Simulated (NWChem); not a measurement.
# the pair GeHF···C2H3F, step by step

We compute a single-point energy (singlet C2H4F2Ge, SVWN5/cc-pVDZ), then the energy (singlet GeHF, SVWN5/cc-pVDZ), then a single-point energy (singlet C2H3F, SVWN5/cc-pVDZ), then a single-point energy (singlet GeHF, SVWN5/cc-pVDZ), then a single-point energy (singlet C2H3F, SVWN5/cc-pVDZ) of C2H4F2Ge and its partners. 

The calculation is run with NWChem 7.3.0.

## (1) The structure to begin with

C2H4F2Ge has 9 atoms, charge 0, and is taken as a singlet. The two molecules were placed rigidly side by side, at 0.8 times their contact distance; the pair isn't optimised.

Bond lengths: F1–Ge2 1.757 Å, C4–C5 1.316 Å, C5–F6 1.336 Å, Ge2–H3 1.609 Å, C4–H7 1.082 Å, C4–H8 1.081 Å, C5–H9 1.084 Å. Angles: C4–C5–F6 122.3°, F1–Ge2–H3 94.2°, C4–C5–H9 125.7°, F6–C5–H9 112.0°, C5–C4–H7 121.6°, C5–C4–H8 119.2°, H7–C4–H8 119.2°.

## (2) A single-point energy at SVWN5/cc-pVDZ (run 1)

job.nw

```
start job
title "C2H4F2Ge"
memory 2200 mb

geometry units angstroms noautosym nocenter noautoz
F        0.675770       1.034230       0.474130
Ge      -0.654230       0.216830      -0.331170
H       -0.021530      -1.251070      -0.142970
C       -0.237580      -3.611180      -0.528990
C       -0.089320      -4.884630      -0.828020
F       -0.970150      -5.549090      -1.581740
H       -1.086640      -3.041210      -0.883370
H        0.506050      -3.122930       0.085050
H        0.731780      -5.517550      -0.510210
end

basis spherical bse
F library cc-pVDZ
Ge library cc-pVDZ
H library cc-pVDZ
C library cc-pVDZ
end

dft
xc slater vwn_5
grid fine
convergence energy 1e-08
maxiter 100
mulliken
print low
end

task dft energy
```

Started as:

```sh
$ nwchem job.nw > job.out
```

Log:

```text
[...]
 d= 0,ls=0.0,diis     1  -2349.9246015143 -2.62D+03  2.36D-02  1.52D+00     6.3
[...]
 d= 0,ls=0.0,diis    13  -2350.0741189194 -1.76D-10  1.21D-07  3.14D-10    50.1
         Total DFT energy =    -2350.074118919420
      One electron energy =    -3824.422690625460
           Coulomb energy =     1306.432755180941
    Exchange-Corr. energy =     -106.998244840599
 Nuclear repulsion energy =      274.914061365698
[...]
      Total Density - Mulliken Population Analysis
     ---------------------------------------------
    Atom       Charge   Shell Charges
 -----------   ------   -------------------------------------------------------
    1 F    9     9.30   2.01  0.88  1.04  3.30  2.07  0.00
    2 Ge  32    31.62   2.00  2.00  2.02  1.18  0.69  6.00  6.01  1.02  0.56  9.90  0.25
    3 H    1     1.08   0.68  0.39  0.01
    4 C    6     6.13   2.02  0.65  0.40  2.13  0.89  0.03
    5 C    6     5.94   2.02  0.67  0.41  2.03  0.69  0.13
    6 F    9     9.11   2.01  0.88  0.99  3.33  1.90  0.01
    7 H    1     0.95   0.71  0.21  0.03
    8 H    1     0.91   0.71  0.18  0.03
    9 H    1     0.96   0.73  0.20  0.03
[...]
```

Wall time 51 s (1 thread of Intel Xeon 6975P-C (Granite Rapids), shared host); peak memory 0.11 GiB.

## (3) GeHF: a single-point energy at SVWN5/cc-pVDZ (run 2)

geom.nw

```
start geom
title "FGeH"
memory total 2200 mb
charge 0

geometry units au noautosym nocenter noautoz
  F   1.27702022  1.95441145  0.89597585
  Ge -1.23631552  0.40974932 -0.62582060
  H  -0.04068580 -2.36417966 -0.27017414
end

basis "ao basis" spherical bse
  F library cc-pVDZ
  Ge library cc-pVDZ
  H library cc-pVDZ
end

dft
  xc slater vwn_5
  grid fine
  convergence energy 1e-08
  iterations 100
  mulliken
  noprint "final vectors analysis"
end

task dft energy
```

Started as:

```sh
$ nwchem geom.nw > geom.out
```

Log:

```text
[...]
          Wavefunction type:  closed shell.
          No. of atoms     :     3
          No. of electrons :    42
[...]
          Charge           :     0
          Spin multiplicity:     1
[...]
          AO basis - number of functions:    46
[...]
              XC Information
              --------------
                        Slater Exchange Functional  1.000 local
                      VWN V Correlation Functional  1.000 local
[...]
 d= 0,ls=0.0,diis     1  -2173.5299868726 -2.27D+03  4.49D-02  8.07D-01     3.2
[...]
 d= 0,ls=0.0,diis    10  -2173.6205112142 -8.00D-10  6.16D-07  5.87D-10    17.0
         Total DFT energy =    -2173.620511214229
      One electron energy =    -3231.166726536478
           Coulomb energy =     1044.316611223346
    Exchange-Corr. energy =      -85.983036439991
 Nuclear repulsion energy =       99.212640538894
[...]
      Total Density - Mulliken Population Analysis
     ---------------------------------------------
    Atom       Charge   Shell Charges
 -----------   ------   -------------------------------------------------------
    1 F    9     9.30   2.01  0.88  1.04  3.30  2.07  0.00
    2 Ge  32    31.62   2.00  2.00  2.02  1.18  0.69  6.00  6.01  1.01  0.56  9.90  0.24
    3 H    1     1.09   0.67  0.40  0.01
[...]
```

It took 18 s on 1 thread of Intel Xeon 6975P-C (Granite Rapids), shared host; peak memory 0.11 GiB.

## (4) C2H3F: the energy at SVWN5/cc-pVDZ (run 3)

c2h3f.nw

```
echo
start c2h3f
title "C2H3F energy"
memory 2200 mb
geometry noautosym nocenter noautoz
  C    -0.237580   -3.611180   -0.528990
  C    -0.089320   -4.884630   -0.828020
  F    -0.970150   -5.549090   -1.581740
  H    -1.086640   -3.041210   -0.883370
  H     0.506050   -3.122930    0.085050
  H     0.731780   -5.517550   -0.510210
end
basis spherical bse
  C library cc-pVDZ
  F library cc-pVDZ
  H library cc-pVDZ
end
dft
  xc slater vwn_5
  grid fine
  convergence energy 1e-08
  iterations 100
  mulliken
  noprint "final vectors analysis"
end
task dft energy
```

Started as:

```sh
$ nwchem c2h3f.nw > c2h3f.out
```

Log:

```text
[...]
          Wavefunction type:  closed shell.
          No. of atoms     :     6
          No. of electrons :    24
[...]
          Charge           :     0
          Spin multiplicity:     1
[...]
          AO basis - number of functions:    57
[...]
              XC Information
              --------------
                        Slater Exchange Functional  1.000 local
                      VWN V Correlation Functional  1.000 local
[...]
 d= 0,ls=0.0,diis     1   -176.3946529229 -2.44D+02  1.94D-02  7.09D-01     0.5
[...]
 d= 0,ls=0.0,diis    11   -176.4541935213 -1.96D-09  2.81D-07  9.40D-10     3.2
         Total DFT energy =     -176.454193521287
      One electron energy =     -377.534132014284
           Coulomb energy =      154.287178936481
    Exchange-Corr. energy =      -21.000590324198
 Nuclear repulsion energy =       67.793349880714
[...]
      Total Density - Mulliken Population Analysis
     ---------------------------------------------
    Atom       Charge   Shell Charges
 -----------   ------   -------------------------------------------------------
    1 C    6     6.12   2.02  0.65  0.39  2.13  0.89  0.03
    2 C    6     5.94   2.02  0.67  0.41  2.03  0.68  0.13
    3 F    9     9.12   2.01  0.88  0.99  3.33  1.90  0.01
    4 H    1     0.93   0.71  0.20  0.03
    5 H    1     0.93   0.71  0.19  0.03
    6 H    1     0.96   0.73  0.21  0.03
[...]
```

Run time: 3.9 s. Hardware: 1 thread of Intel Xeon 6975P-C (Granite Rapids), shared host; peak memory 0.11 GiB.

## (5) GeHF among ghost functions: a single-point energy at SVWN5/cc-pVDZ (with ghost functions) (run 4)

fgeh.nw

```
start fgeh
title "FGeH SVWN5"
memory stack 880 mb heap 220 mb global 1100 mb

geometry noautosym nocenter noautoz
  F     0.675770    1.034230    0.474130
  Ge   -0.654230    0.216830   -0.331170
  H    -0.021530   -1.251070   -0.142970
  bqC     -0.237580    -3.611180    -0.528990
  bqC     -0.089320    -4.884630    -0.828020
  bqF     -0.970150    -5.549090    -1.581740
  bqH     -1.086640    -3.041210    -0.883370
  bqH      0.506050    -3.122930     0.085050
  bqH      0.731780    -5.517550    -0.510210
end

basis spherical bse
  F library cc-pVDZ
  Ge library cc-pVDZ
  H library cc-pVDZ
  bqC library C cc-pVDZ
  bqF library F cc-pVDZ
  bqH library H cc-pVDZ
end

dft
  xc slater vwn_5
  grid fine
  convergence energy 1e-08
  maxiter 100
  mulliken
  noprint "final vectors analysis"
end

task dft energy
```

Started as:

```sh
$ nwchem fgeh.nw > fgeh.out
```

Log:

```text
[...]
          Wavefunction type:  closed shell.
          No. of atoms     :     9
          No. of electrons :    42
[...]
          Charge           :     0
          Spin multiplicity:     1
[...]
          AO basis - number of functions:   103
[...]
              XC Information
              --------------
                        Slater Exchange Functional  1.000 local
                      VWN V Correlation Functional  1.000 local
[...]
 d= 0,ls=0.0,diis     1  -2173.5304343248 -2.27D+03  2.03D-02  8.09D-01     6.0
[...]
 d= 0,ls=0.0,diis    10  -2173.6210902248 -9.79D-10  2.95D-07  7.03D-10    38.4
         Total DFT energy =    -2173.621090224767
      One electron energy =    -3231.127651606203
           Coulomb energy =     1044.275028420664
    Exchange-Corr. energy =      -85.981114582892
 Nuclear repulsion energy =       99.212647543663
[...]
      Total Density - Mulliken Population Analysis
     ---------------------------------------------
    Atom       Charge   Shell Charges
 -----------   ------   -------------------------------------------------------
    1 F    9     9.29   2.01  0.88  1.04  3.30  2.07  0.00
    2 Ge  32    31.63   2.00  2.00  2.02  1.18  0.69  6.00  6.01  1.02  0.57  9.90  0.25
    3 H    1     1.06   0.68  0.37  0.01
    4 X    0    -0.00   0.00  0.00 -0.01 -0.00  0.01 -0.00
    5 X    0     0.00  -0.00 -0.00  0.00  0.00  0.00  0.00
    6 X    0    -0.00   0.00  0.00 -0.00  0.00 -0.00 -0.00
    7 X    0     0.01  -0.00  0.01 -0.00
    8 X    0     0.01  -0.00  0.01 -0.00
    9 X    0     0.00  -0.00  0.00 -0.00
[...]
```

Wall time 39 s (1 thread of Intel Xeon 6975P-C (Granite Rapids), shared host); peak memory 0.11 GiB.

## (6) C2H3F among ghost functions: a single-point energy at SVWN5/cc-pVDZ (with ghost functions) (run 5)

c2h3f.nw

```
start c2h3f
memory stack 880 mb heap 220 mb global 1100 mb

geometry noautosym nocenter noautoz
C    -0.237580   -3.611180   -0.528990
C    -0.089320   -4.884630   -0.828020
F    -0.970150   -5.549090   -1.581740
H    -1.086640   -3.041210   -0.883370
H     0.506050   -3.122930    0.085050
H     0.731780   -5.517550   -0.510210
bqF      0.675770     1.034230     0.474130
bqGe    -0.654230     0.216830    -0.331170
bqH     -0.021530    -1.251070    -0.142970
end

basis spherical bse
C library cc-pVDZ
F library cc-pVDZ
H library cc-pVDZ
bqF library F cc-pVDZ
bqGe library Ge cc-pVDZ
bqH library H cc-pVDZ
end

dft
xc slater vwn_5
mult 1
grid fine
convergence energy 1e-08
iterations 100
mulliken
print low
end

task dft
```

Started as:

```sh
$ nwchem c2h3f.nw > c2h3f.out
```

Log:

```text
[...]
 d= 0,ls=0.0,diis     1   -176.3948675674 -2.44D+02  1.13D-02  7.10D-01     3.6
[...]
 d= 0,ls=0.0,diis    11   -176.4544609803 -1.98D-09  1.61D-07  9.27D-10    34.5
         Total DFT energy =     -176.454460980350
      One electron energy =     -377.528033818965
           Coulomb energy =      154.280252366984
    Exchange-Corr. energy =      -21.000029409083
 Nuclear repulsion energy =       67.793349880714
[...]
      Total Density - Mulliken Population Analysis
     ---------------------------------------------
    Atom       Charge   Shell Charges
 -----------   ------   -------------------------------------------------------
    1 C    6     6.12   2.02  0.64  0.43  2.14  0.87  0.03
    2 C    6     5.94   2.02  0.67  0.41  2.03  0.69  0.13
    3 F    9     9.11   2.01  0.88  0.99  3.33  1.90  0.01
    4 H    1     0.93   0.71  0.19  0.03
    5 H    1     0.92   0.71  0.18  0.03
    6 H    1     0.96   0.73  0.21  0.03
    7 X    0    -0.00   0.00  0.00 -0.00  0.00 -0.00 -0.00
    8 X    0    -0.00  -0.00  0.00  0.00 -0.00 -0.00 -0.00 -0.00 -0.00 -0.00  0.00 -0.00
    9 X    0     0.01  -0.00  0.01  0.00
[...]
```

Run time: 35 s. Hardware: 1 thread of Intel Xeon 6975P-C (Granite Rapids), shared host; peak memory 0.11 GiB.

## (7) Results

```
                                                                                                                 quantity           value
                                                                                       run 1, SVWN5/cc-pVDZ: total energy  -2350.07412 Eh
                                                                                                       GeHF: total energy  -2173.62051 Eh
                                                                                                      GeHF: dipole moment          1.56 D
                                                                                                      C2H3F: total energy   -176.45419 Eh
                                                                                                     C2H3F: dipole moment          1.09 D
                                                                                 GeHF among ghost functions: total energy  -2173.62109 Eh
                                                                                GeHF among ghost functions: dipole moment          1.52 D
                                                                                C2H3F among ghost functions: total energy   -176.45446 Eh
              interaction energy of the rigid parts GeHF and C2H3F (parts in their own basis; closest atoms 1.96 Å apart)        0.016 eV
interaction energy of the rigid parts GeHF and C2H3F (parts in the whole basis, counterpoise; closest atoms 1.96 Å apart)        0.039 eV
```

**Reading.** The interaction energy of the rigid parts GeHF and C2H3F (parts in their own basis; closest atoms 1.96 Å apart) is 0.02 eV (0.4 kcal/mol). Without counterpoise this holds the superposition error of the basis. The interaction energy of the rigid parts GeHF and C2H3F (parts in the whole basis, counterpoise; closest atoms 1.96 Å apart) is 0.04 eV (0.9 kcal/mol): the parts repel at this shape. The basis-set superposition error is 2.2 kJ/mol. Mulliken charges (run 1, SVWN5/cc-pVDZ) run from -0.30 on F1 to +0.38 on Ge2; they depend strongly on the basis. Mulliken charges (C2H3F) run from -0.12 on C1 to +0.07 on H4.
